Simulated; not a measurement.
# Hf2TiB2: one candidate of a structure search, part 3 of 3

Where does this trial cell of Hf2TiB2 go when cell and atoms are let free?

DFT PBE, scalar-relativistic, plane waves, PAW. Earlier steps stand in the parts before.

## (4) Spin check on a coarse mesh

Contents of input.yaml:

```yaml
crystal:
  lattice:
    - [4.9414573564, 0.0, 0.0]
    - [-2.4707286782, 4.2794276024, 0.0]
    - [0.0, 0.0, 4.7029184619]
  atoms:
    - { symbol: Hf, position: [0.3333333333, 0.6666666667, 0.0] }
    - { symbol: Hf, position: [0.6666666667, 0.3333333333, 0.0] }
    - { symbol: Ti, position: [0.0, 0.0, 0.0], spin: 1.0 }
    - { symbol: B, position: [0.3333333333, 0.6666666667, 0.5] }
    - { symbol: B, position: [0.6666666667, 0.3333333333, 0.5] }
basis:
  ecutwfc: 420
kpoints:
  mp_grid: { grid: [6, 6, 4] }
hamiltonian:
  xc: pbe
scf:
  occupations: { method: gaussian, width: 0.1 }
  lower_state_search: "off"
output:
  forces: true
  stress: true
  eigenvalues: true
  populations: true
magnetization:
  spin_polarized: true
```

Launch:

```sh
> dft run input.yaml --threads 1 --pin off --max-ram 2560MiB --backend cpu --events-out ev --progress --plain --runs-dir out
```

Standard output (excerpt; [...] marks lines left out):

```text
[...]
SCF converged after 21 iterations
Magnetization: -0.0000 μB (35.0000 up, 35.0000 down)
Absolute magnetization: 0.0000 μB (∫|ρ↑−ρ↓|, with the PAW one-centre terms)
Spin contamination: 0.0000 ħ² per cell (⟨S²⟩ above its minimum at these occupations)
[...]
       -0.000000      -0.226051       0.000000
        0.000000       0.000000      -0.173796
  P = ⅓ Tr σ = -0.2086 GPa (-2.086 kbar)
--- Band table (eV; the first three rows and the last of 42) ---
[...]
--- Löwdin populations: 5 sites ---
  site symbol       q [e]    m [muB]
     0     Hf     25.9113    -0.0000
     1     Hf     25.9113    -0.0000
     2     Ti     11.3018     0.0000
     3      B      3.3731    -0.0000
     4      B      3.3731    -0.0000
  spilling = 0.001849 (of n_electrons = 70.000000)
```

Wall time 15 s (1 thread of Intel Xeon Platinum 8488C (Sapphire Rapids), shared host); peak memory 0.52 GiB.

Per atom:

| atom | Löwdin electrons |
| --- | --- |
| Hf1 | 25.91 |
| Hf2 | 25.91 |
| Ti3 | 11.30 |
| B4 | 3.37 |
| B5 | 3.37 |

The same cell is solved with trial moments on Ti. The largest site moment that stays is 0.00 μB and the cell's total 0.00 μB. The workflow keeps spin only above 0.25 μB on a site, so the next run goes without spin.

## (5) Full relaxation

The end of the coarse run is made exact in the group found at a tolerance of 0.06 Å and reduced to its primitive cell.

Contents of input.yaml:

```yaml
crystal:
  lattice:
    - [4.9414573564, 0.0, 0.0]
    - [-2.4707286782, 4.2794276024, 0.0]
    - [0.0, 0.0, 4.7029184619]
  atoms:
    - { symbol: Hf, position: [0.3333333333, 0.6666666667, 0.0] }
    - { symbol: Hf, position: [0.6666666667, 0.3333333333, 0.0] }
    - { symbol: Ti, position: [0.0, 0.0, 0.0] }
    - { symbol: B, position: [0.3333333333, 0.6666666667, 0.5] }
    - { symbol: B, position: [0.6666666667, 0.3333333333, 0.5] }
basis:
  ecutwfc: 420
kpoints:
  mp_grid: { grid: [12, 12, 8] }
hamiltonian:
  xc: pbe
scf:
  occupations: { method: gaussian, width: 0.1 }
output:
  forces: true
  stress: true
  eigenvalues: true
relax:
  adjacent_minimum: "off"
  f_tol: 0.01
  max_steps: 80
  cell: { stress_tol: 0.05 }
```

Launch:

```sh
> dft run input.yaml --threads 1 --pin off --max-ram 2560MiB --backend cpu --events-out ev --progress --plain --runs-dir out
```

Standard output:

```text
Warning: RAYON_NUM_THREADS=1 ignored (pool sized by the plan → 1); use --threads N
[... 10 set-up lines as earlier in the session ...]
Crystal: 5 atoms, lattice volume = 99.451 Å³
Basis set: ecut = 420 eV, 1953 PW (Γ), exchange–correlation on 72×72×64 points (8 copies of the dense FFT grid, shifted against one another)
Bands: 42, of which v1, the nominal top of the filled ones, is band 35 counted from 1 (34 counted from 0)
[... 1 set-up line as earlier in the session ...]
Space group: P6/mmm (ITA 191), of the structure as read, at distance tolerance 4.6e-5 Å
k-points: 95 of 1152
[... 10 set-up lines as earlier in the session ...]
SCF iter   1: F=—  HF=-34246.555758 eV  |F-HF|=—  |Δ(HF+E_count)|=         —  Δρ=1.17e-2  dr2=2.96e-1  ethr=1.77e-3  ⟨swp⟩=4.9  Hψ=12924  notcnv=0
preconditioner: auto → LDOS  [metal: Δε(μ)=0.002 eV  Ē_g=9.002 eV  σ=0.100 eV  W_gap=0.01  n_scr=26 (ndim 8)  ℏωp=25.3 eV  f_vac=0.054  D(μ)=4.90/eV (n_scr^D=46)  β→1.0]
SCF iter   2: F=—  HF=-34246.529883 eV  |F-HF|=—  |Δ(HF+E_count)|=   2.59e-2  Δρ=4.25e-3  dr2=2.25e-2  ethr=4.23e-4  ⟨swp⟩=2.0  Hψ=5469  notcnv=1  defer=93
SCF iter   3: F=—  HF=-34246.528322 eV  |F-HF|=—  |Δ(HF+E_count)|=   1.56e-3  Δρ=1.19e-3  dr2=2.07e-3  ethr=3.22e-5  ⟨swp⟩=2.0  Hψ=7433  notcnv=0  defer=93
SCF iter   4: F=—  HF=-34246.528132 eV  |F-HF|=—  |Δ(HF+E_count)|=   1.90e-4  Δρ=3.85e-4  dr2=1.21e-4  ethr=2.95e-6  ⟨swp⟩=2.0  Hψ=6950  notcnv=0  defer=93
SCF iter   5: F=—  HF=-34246.528006 eV  |F-HF|=—  |Δ(HF+E_count)|=   1.27e-4  Δρ=1.76e-4  dr2=5.94e-5  ethr=1.73e-7  ⟨swp⟩=2.0  Hψ=7233  notcnv=0  defer=93
SCF iter   6: F=—  HF=-34246.528056 eV  |F-HF|=—  |Δ(HF+E_count)|=   5.03e-5  Δρ=5.36e-5  dr2=4.08e-6  ethr=8.49e-8  ⟨swp⟩=2.0  Hψ=4572  notcnv=0  defer=60
SCF iter   7: F=—  HF=-34246.528056 eV  |F-HF|=—  |Δ(HF+E_count)|=   4.32e-7  Δρ=1.60e-5  dr2=2.86e-7  ethr=5.83e-9  ⟨swp⟩=2.0  Hψ=4701  notcnv=0  defer=60
SCF iter   8: F=-34246.528056 eV  HF=-34246.528056 eV  |F-HF|=1.41e-8  |Δ(HF+E_count)|=   1.57e-7  Δρ=4.49e-6  dr2=2.92e-8  ethr=1.43e-10  ⟨swp⟩=8.3  Hψ=16323  notcnv=0
SCF 1 converged in 8 iterations: F = -34246.528056 eV  dr2 = 2.92e-8
relax step   1: F+E_penalty+E_count = -34246.52805645 eV  Δ(F+E_penalty+E_count) = +0.000e0 eV  max|allowed force component| = 2.961e-16 eV/Å  Δτ_max = 0.0000 Å  P = +0.428 GPa  Ω = 99.451 Å³  (8 SCF iters, dr2 threshold 1.00e-7 eV, accepted)
Crystal: 5 atoms, lattice volume = 100.608 Å³
Basis set: ecut = 420 eV, 1965 PW (Γ), exchange–correlation on 72×72×64 points (8 copies of the dense FFT grid, shifted against one another)
[... 2 set-up lines as earlier in the session ...]
iter 1 solved again at ethr=1.03e-5 eV; its pass at ethr=3.10e-3 eV (dr2=7.21e-3 eV) is discarded
SCF iter   1: F=—  HF=-34246.529669 eV  |F-HF|=—  |Δ(HF+E_count)|=         —  Δρ=1.53e-3  dr2=7.28e-3  ethr=1.03e-5  ⟨swp⟩=2.1  Hψ=17677  notcnv=0
preconditioner: auto → LDOS  [metal: Δε(μ)=0.001 eV  Ē_g=8.981 eV  σ=0.100 eV  W_gap=0.00  n_scr=26 (ndim 8)  ℏωp=25.1 eV  f_vac=0.052  D(μ)=5.19/eV (n_scr^D=58)  β→1.0]
SCF iter   2: F=—  HF=-34246.528372 eV  |F-HF|=—  |Δ(HF+E_count)|=   1.30e-3  Δρ=6.48e-4  dr2=4.23e-4  ethr=1.03e-5  ⟨swp⟩=2.0  Hψ=4855  notcnv=0
SCF iter   3: F=—  HF=-34246.528435 eV  |F-HF|=—  |Δ(HF+E_count)|=   6.34e-5  Δρ=3.95e-4  dr2=1.43e-4  ethr=6.04e-7  ⟨swp⟩=2.0  Hψ=7384  notcnv=0
SCF iter   4: F=—  HF=-34246.528355 eV  |F-HF|=—  |Δ(HF+E_count)|=   7.98e-5  Δρ=2.09e-4  dr2=6.40e-5  ethr=2.04e-7  ⟨swp⟩=2.1  Hψ=7257  notcnv=0
SCF iter   5: F=—  HF=-34246.528350 eV  |F-HF|=—  |Δ(HF+E_count)|=   4.72e-6  Δρ=3.34e-5  dr2=1.58e-6  ethr=9.14e-8  ⟨swp⟩=2.0  Hψ=4411  notcnv=0
SCF iter   6: F=-34246.528350 eV  HF=-34246.528350 eV  |F-HF|=2.91e-8  |Δ(HF+E_count)|=   6.45e-8  Δρ=8.36e-6  dr2=9.04e-8  ethr=7.14e-10  ⟨swp⟩=5.2  Hψ=16704  notcnv=0
SCF 2 converged in 6 iterations: F = -34246.528350 eV  dr2 = 9.04e-8
relax step   2: F+E_penalty+E_count = -34246.52835041 eV  Δ(F+E_penalty+E_count) = -2.940e-4 eV  max|allowed force component| = 6.957e-16 eV/Å  Δτ_max = 0.0000 Å  P = -0.290 GPa  Ω = 100.608 Å³  energy of the carried Pulay correction = -3.797e-4 eV  (6 SCF iters, dr2 threshold 5.00e-7 eV, accepted)
Crystal: 5 atoms, lattice volume = 100.148 Å³
iter 1 solved again at ethr=1.48e-6 eV; its pass at ethr=3.10e-3 eV (dr2=1.04e-3 eV) is discarded
SCF iter   1: F=—  HF=-34246.529127 eV  |F-HF|=—  |Δ(HF+E_count)|=         —  Δρ=5.84e-4  dr2=1.03e-3  ethr=1.48e-6  ⟨swp⟩=2.0  Hψ=17519  notcnv=0
preconditioner: auto → LDOS  [metal: Δε(μ)=0.003 eV  Ē_g=8.997 eV  σ=0.100 eV  W_gap=0.01  n_scr=26 (ndim 8)  ℏωp=25.2 eV  f_vac=0.051  D(μ)=5.16/eV (n_scr^D=58)  β→1.0]
SCF iter   2: F=—  HF=-34246.528951 eV  |F-HF|=—  |Δ(HF+E_count)|=   1.76e-4  Δρ=2.53e-4  dr2=6.80e-5  ethr=1.47e-6  ⟨swp⟩=2.0  Hψ=4842  notcnv=0
SCF iter   3: F=—  HF=-34246.528981 eV  |F-HF|=—  |Δ(HF+E_count)|=   3.09e-5  Δρ=1.51e-4  dr2=2.21e-5  ethr=9.72e-8  ⟨swp⟩=2.0  Hψ=7382  notcnv=0
SCF iter   4: F=—  HF=-34246.528971 eV  |F-HF|=—  |Δ(HF+E_count)|=   1.04e-5  Δρ=7.97e-5  dr2=9.62e-6  ethr=3.16e-8  ⟨swp⟩=2.1  Hψ=7112  notcnv=0
SCF iter   5: F=-34246.528970 eV  HF=-34246.528970 eV  |F-HF|=1.05e-7  |Δ(HF+E_count)|=   7.16e-7  Δρ=1.23e-5  dr2=2.20e-7  ethr=4.14e-10  ⟨swp⟩=3.1  Hψ=15478  notcnv=0
SCF 3 converged in 5 iterations: F = -34246.528970 eV  dr2 = 2.20e-7
relax step   3: F+E_penalty+E_count = -34246.52897026 eV  Δ(F+E_penalty+E_count) = -6.198e-4 eV  max|allowed force component| = 3.331e-16 eV/Å  Δτ_max = 0.0000 Å  P = -0.003 GPa  Ω = 100.148 Å³  energy of the carried Pulay correction = -2.289e-4 eV  (5 SCF iters, dr2 threshold 2.90e-7 eV, accepted)
Initial wavefunctions: pseudopotential atomic-orbital guess (no wavefunctions were taken with the density)
iter 1 solved again at ethr=9.13e-8 eV; its pass at ethr=3.10e-3 eV (dr2=6.39e-5 eV) is discarded
SCF iter   1: F=—  HF=-34246.529164 eV  |F-HF|=—  |Δ(HF+E_count)|=         —  Δρ=3.05e-5  dr2=2.33e-7  ethr=9.13e-8  ⟨swp⟩=3.3  Hψ=23766  notcnv=0
preconditioner: auto → LDOS  [metal: Δε(μ)=0.007 eV  Ē_g=8.992 eV  σ=0.100 eV  W_gap=0.04  n_scr=26 (ndim 8)  ℏωp=25.2 eV  f_vac=0.052  D(μ)=5.17/eV (n_scr^D=58)  β→1.0]
SCF iter   2: F=—  HF=-34246.529202 eV  |F-HF|=—  |Δ(HF+E_count)|=   3.78e-5  Δρ=1.57e-5  dr2=2.60e-7  ethr=3.33e-10  ⟨swp⟩=2.5  Hψ=7497  notcnv=0
SCF iter   3: F=—  HF=-34246.529202 eV  |F-HF|=—  |Δ(HF+E_count)|=   3.05e-7  Δρ=4.29e-6  dr2=2.29e-8  ethr=3.33e-10  ⟨swp⟩=2.0  Hψ=7346  notcnv=0
SCF iter   4: F=—  HF=-34246.529202 eV  |F-HF|=—  |Δ(HF+E_count)|=   3.03e-9  Δρ=2.87e-6  dr2=1.17e-8  ethr=3.28e-11  ⟨swp⟩=2.1  Hψ=7265  notcnv=0
SCF iter   5: F=—  HF=-34246.529202 eV  |F-HF|=—  |Δ(HF+E_count)|=  6.55e-10  Δρ=4.34e-7  dr2=2.26e-10  ethr=1.67e-11  ⟨swp⟩=2.0  Hψ=4484  notcnv=0
SCF iter   6: F=-34246.529202 eV  HF=-34246.529202 eV  |F-HF|=7.28e-12  |Δ(HF+E_count)|=  4.58e-10  Δρ=1.30e-7  dr2=2.28e-11  ethr=1.00e-12  ⟨swp⟩=4.0  Hψ=14377  notcnv=0
SCF 4 converged in 6 iterations: F = -34246.529202 eV  dr2 = 2.28e-11
relax step   4: F+E_penalty+E_count = -34246.52920184 eV  Δ(F+E_penalty+E_count) = -2.316e-4 eV  max|allowed force component| = 1.480e-16 eV/Å  Δτ_max = 0.0000 Å  P = -0.001 GPa  Ω = 100.148 Å³  stress off target by 1.74e-3 GPa  SCF on the basis re-selected at this cell (its energy is not comparable with the rows above)  (6 SCF iters)
basis re-selected at this cell: Δ(F+E_penalty+E_count) = -2.316e-4 eV, ΔP = +0.002 GPa vs the last step (what re-selecting the basis moved, of the pressure what is left beyond the Pulay correction that the steps carried, after the strain that the cell walked since its last selection, with what the two solves' SCF thresholds leave and, on support functions, any second-order correction that the steps lacked; it is no measure of the basis error at this ecutwfc). This SCF's stress stands 1.74e-3 GPa from its target on what of the cell is left free (relax.cell.stress_tol is 5.00e-2 GPa) and its largest allowed force component is 1.48e-16 eV/Å (relax.f_tol is 1.00e-2 eV/Å): within both
SCF converged after 6 iterations
Free energy (F): -34246.529202 eV
Harris-Foulkes:  -34246.529202 eV  (|F-HF|=7.28e-12)
Internal energy: -34246.503366 eV  (E = F + TS)
E sigma→0 (E₀):  -34246.516284 eV
Entropy (-TS):   -0.025836 eV (-5.167 meV/atom)
Fermi energy:    11.480249 eV
--- Per-component energies (eV) ---
  E_band       = -473.446608
  E_kinetic    = 1203.998988
  E_local      = -15579.218453  (includes V_loc(G=0)·N_el)
  E_nonlocal   = -2448.303590
  E_hartree    = 7206.712283
  E_xc         = -756.074487
  E_vxc        = -722.750537  (∫ρ·V_xc dr)
  E_paw        = -15063.765308  (= ΣΔE_a)
  E_vpaw       = 2659.402212  (= ΣTr[D̂ρ^β])
  E_aug_tail   = 0.000113  (compensation charges beyond the density's cutoff)
  E_ewald      = -8809.852912
  E_smearing   = -0.025836  (= −TS)
  E_closure    = -0.000000  (closes the sum)
  Σ components = -34246.529202   (vs F -34246.529202, Δ=0.00e0)
--- Forces (eV/Å), atoms counted from 1 ---
  atom   1  Hf     0.00000000     0.00000000     0.00000000
  atom   2  Hf    -0.00000000    -0.00000000     0.00000000
  atom   3  Ti    -0.00000000     0.00000000     0.00000000
  atom   4  B     -0.00000000     0.00000000     0.00000000
  atom   5  B      0.00000000    -0.00000000     0.00000000
  max |Σ_I F_I| component: 2.31e-18 eV/Å
--- Stress (GPa, compression-positive) ---
       -0.001742      -0.000000       0.000000
       -0.000000      -0.001742       0.000000
        0.000000       0.000000      -0.000222
  P = ⅓ Tr σ = -0.0012 GPa (-0.012 kbar)
--- Band table (eV; the first three rows and the last of 95) ---
  k-point 0: bands = ["-49.7527", "-49.6400", "-45.6820", "-22.2235", "-21.8608", "-21.8608", "-18.9010", "-18.9010", "-18.4032", "-18.2159", "-18.1635", "-18.1635", "0.1792", "0.1887", "0.2878", "0.2915", "0.2924", "0.2924", "0.3071", "0.3071", "0.3374", "0.3374", "0.3488", "0.3730", "0.3730", "0.3881", "3.4834", "7.4265", "7.7824", "10.5571", "10.5571", "10.9499", "11.2268", "11.2268", "11.6923", "11.6923", "12.2833", "12.2833", "12.2870", "12.5036", "12.5036", "13.7734"]
  k-point 1: bands = ["-49.7527", "-49.6400", "-45.6820", "-22.2237", "-21.8608", "-21.8608", "-18.9009", "-18.9009", "-18.4038", "-18.2160", "-18.1635", "-18.1635", "0.1792", "0.1887", "0.2878", "0.2915", "0.2924", "0.2924", "0.3070", "0.3070", "0.3379", "0.3379", "0.3482", "0.3733", "0.3733", "0.3877", "3.6181", "7.5661", "7.6797", "10.3999", "10.3999", "10.6077", "11.1822", "11.1822", "11.7012", "11.7012", "11.9750", "11.9750", "12.3586", "12.9185", "12.9185", "13.4489"]
  k-point 2: bands = ["-49.7527", "-49.6400", "-45.6820", "-22.2240", "-21.8607", "-21.8607", "-18.9006", "-18.9006", "-18.4053", "-18.2163", "-18.1633", "-18.1633", "0.1792", "0.1887", "0.2878", "0.2915", "0.2922", "0.2922", "0.3069", "0.3069", "0.3390", "0.3390", "0.3468", "0.3740", "0.3740", "0.3868", "4.0085", "7.3127", "7.9763", "9.9702", "10.0757", "10.0757", "11.0804", "11.0804", "11.7185", "11.7185", "11.8015", "11.8015", "12.2758", "12.5548", "13.1625", "13.1625"]
  k-point 94: bands = ["-49.6963", "-49.6963", "-45.6834", "-22.2233", "-21.8570", "-21.8570", "-18.9913", "-18.5255", "-18.5255", "-18.3136", "-18.3136", "-18.0918", "0.2328", "0.2328", "0.2361", "0.2361", "0.2758", "0.2975", "0.2975", "0.3258", "0.3358", "0.3613", "0.3613", "0.3680", "0.3680", "0.3806", "6.3062", "6.3062", "8.3750", "8.4108", "8.4108", "9.2770", "10.1695", "10.1695", "11.2301", "11.2301", "12.6568", "12.6635", "12.6635", "13.0031", "13.3997", "13.3997"]
--- Relaxed structure (3 steps of the walk, 3 accepted, 1 SCFs on fresh bases) ---
  F+E_penalty+E_count = -34246.52920184 eV   max|allowed force component| = 1.480e-16 eV/Å   (the final SCF, on the basis selected at the relaxed cell)
  cell:  # Å, volume = 100.1484 Å³
    - [4.957770078039697, 0.0, 0.0]
    - [-2.4788850390198487, 4.293554833704738, 0.0]
    - [0.0, 0.0, 4.7047939099835565]
  atoms:
    - { symbol: Hf, position: [0.33333333333333326, 0.6666666666666665, 0.0] }
    - { symbol: Hf, position: [0.6666666666666665, 0.33333333333333326, 0.0] }
    - { symbol: Ti, position: [-1.007720908826254e-33, 8.400817968093428e-35, 0.0] }
    - { symbol: B, position: [0.33333333333333326, 0.6666666666666665, 0.49999999999999994] }
    - { symbol: B, position: [0.6666666666666665, 0.33333333333333326, 0.49999999999999994] }
```

Wall time 56 s (1 thread of Intel Xeon Platinum 8488C (Sapphire Rapids), shared host); peak memory 0.62 GiB.

The steps of the relaxation:

```csv
step,E - E(step 1) (eV/cell),largest force component (eV/Å),pressure (GPa),volume (Å³)
1,0.0000,0.0000,0.43,99.45
2,-0.0003,0.0000,-0.29,100.61
3,-0.0009,0.0000,0.00,100.15
4,-0.0011,0.0000,0.00,100.15
```

Step 1 is the start. Step 4 repeats the geometry before it on a plane-wave basis chosen anew for that cell, so its energy need not be comparable with the rows above.

|  | before | after | change |
| --- | --- | --- | --- |
| a (Å) | 4.941 | 4.958 | +0.3 % |
| b (Å) | 4.941 | 4.958 | +0.3 % |
| c (Å) | 4.703 | 4.705 | 0.0 % |
| volume (Å³/atom) | 19.89 | 20.03 | +0.7 % |
| shortest distance (Å) | 2.351 | 2.352 | 0.0 % |
| space group (0.01 Å) | P6/mmm | P6/mmm | same |

Forces and stress were held to the start's 24 operations: a distortion of lower symmetry was not tested.

## (6) What came out

What follows sums up all 3 parts. Changes of volume or cell count from the first structure of part 1.

```
                              quantity                                                                       value
symmetry at the end (tolerance 0.05 Å)                                                space group P6/mmm (No. 191)
                     conventional cell  a = 4.958 Å, b = 4.958 Å, c = 4.705 Å, α = 90.00°, β = 90.00°, γ = 120.00°
                                volume                                                               20.03 Å³/atom
              energy over the elements                                                               +1.54 eV/atom
                       gap on the mesh                                                                none (metal)
```

The space group P6/mmm (No. 191) is kept, and the volume per atom grows by 111.6 % from the first guess. With a positive formation energy it can't be a ground state. No finished test with a distortion of lower symmetry is shown, so the end may be a saddle point. Spin-orbit coupling is left out for Hf. Other magnetic orders were not searched.
